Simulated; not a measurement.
# EuO: the cost of one run

Method: DFT LDA+U (U = 2 eV, J = 0.5 eV on Eu f), plane waves, PAW, no spin–orbit coupling unless a run says so.

1 further run of the same task is left out (it didn't finish).

## Step 1: Starting point

The structure is hexagonal, space group P-6m2 (No. 187). Conventional cell: a = 3.422 Å, b = 3.422 Å, c = 3.340 Å, α = 90.00°, β = 90.00°, γ = 120.00°. Eu (site symmetry -6m2) has 6 O at 2.59 Å as nearest neighbours. Around O (site symmetry -6m2) lie 6 Eu at 2.59 Å.

As a file:

```cif
data_structure
_symmetry_space_group_name_H-M 'P 1'
_symmetry_Int_Tables_number 1
_cell_length_a 3.4222
_cell_length_b 3.4222
_cell_length_c 6.6799
_cell_angle_alpha 90.000
_cell_angle_beta 90.000
_cell_angle_gamma 120.000
_cell_volume 67.75
loop_
_atom_site_label
_atom_site_type_symbol
_atom_site_fract_x
_atom_site_fract_y
_atom_site_fract_z
_atom_site_occupancy
Eu1 Eu 0.00000 0.00000 0.00000 1
O1 O 0.66667 0.33333 0.25000 1
Eu2 Eu 0.00000 0.00000 0.50000 1
O2 O 0.66667 0.33333 0.75000 1
```

An earlier series on this cell reached its lowest free state from «ferromagnetic start, free, natural orbitals of the symmetric run filled by rank», perhaps among other starts.

## Step 2: Total moment held at first, then free, 7.00 μB per cell

File input.yaml:

```yaml
crystal:
  lattice:
    - [3.42223264, 0.0, 0.0]
    - [-1.71111632, 2.96374041, 0.0]
    - [0.0, 0.0, 6.67985902]
  atoms:
    - { symbol: Eu, position: [0.0, 0.0, 0.0], spin: 3.5 }
    - { symbol: O, position: [0.6666666667, 0.3333333333, 0.25] }
    - { symbol: Eu, position: [0.0, 0.0, 0.5], spin: 3.5 }
    - { symbol: O, position: [0.6666666667, 0.3333333333, 0.75] }
basis:
  ecutwfc: 420
  ecutrho_ratio: 4
kpoints:
  mp_grid: { grid: [6, 6, 3] }
hamiltonian:
  xc: lda
  hubbard:
    sites:
      - { site: 0, l: f, u: 2.0, j: 0.5 }
      - { site: 2, l: f, u: 2.0, j: 0.5 }
scf:
  occupations: { method: gaussian, width: 0.05 }
  lower_state_search: "off"
  max_iter: 150
output:
  forces: true
  stress: true
  eigenvalues: true
  populations: true
  hubbard: { sites: [{ site: 0, l: f }, { site: 2, l: f }] }
magnetization:
  spin_polarized: true
  initial_magnetization: 7.0
  spin_locking: { lock_magnetization: soft, n_iters: 6 }
```

The lock is temporary (n_iters 6) and is released on the way.

Launch:

```bash
dft run input.yaml --threads 4 --pin off --max-ram 6144MiB --backend cpu --events-out ev --progress --plain --runs-dir out
```

**Question.** How long does this run take on 4 threads of Arm Neoverse N1, shared host, and how much memory does it need?

About 11 s, with a peak of 0.38 GiB.
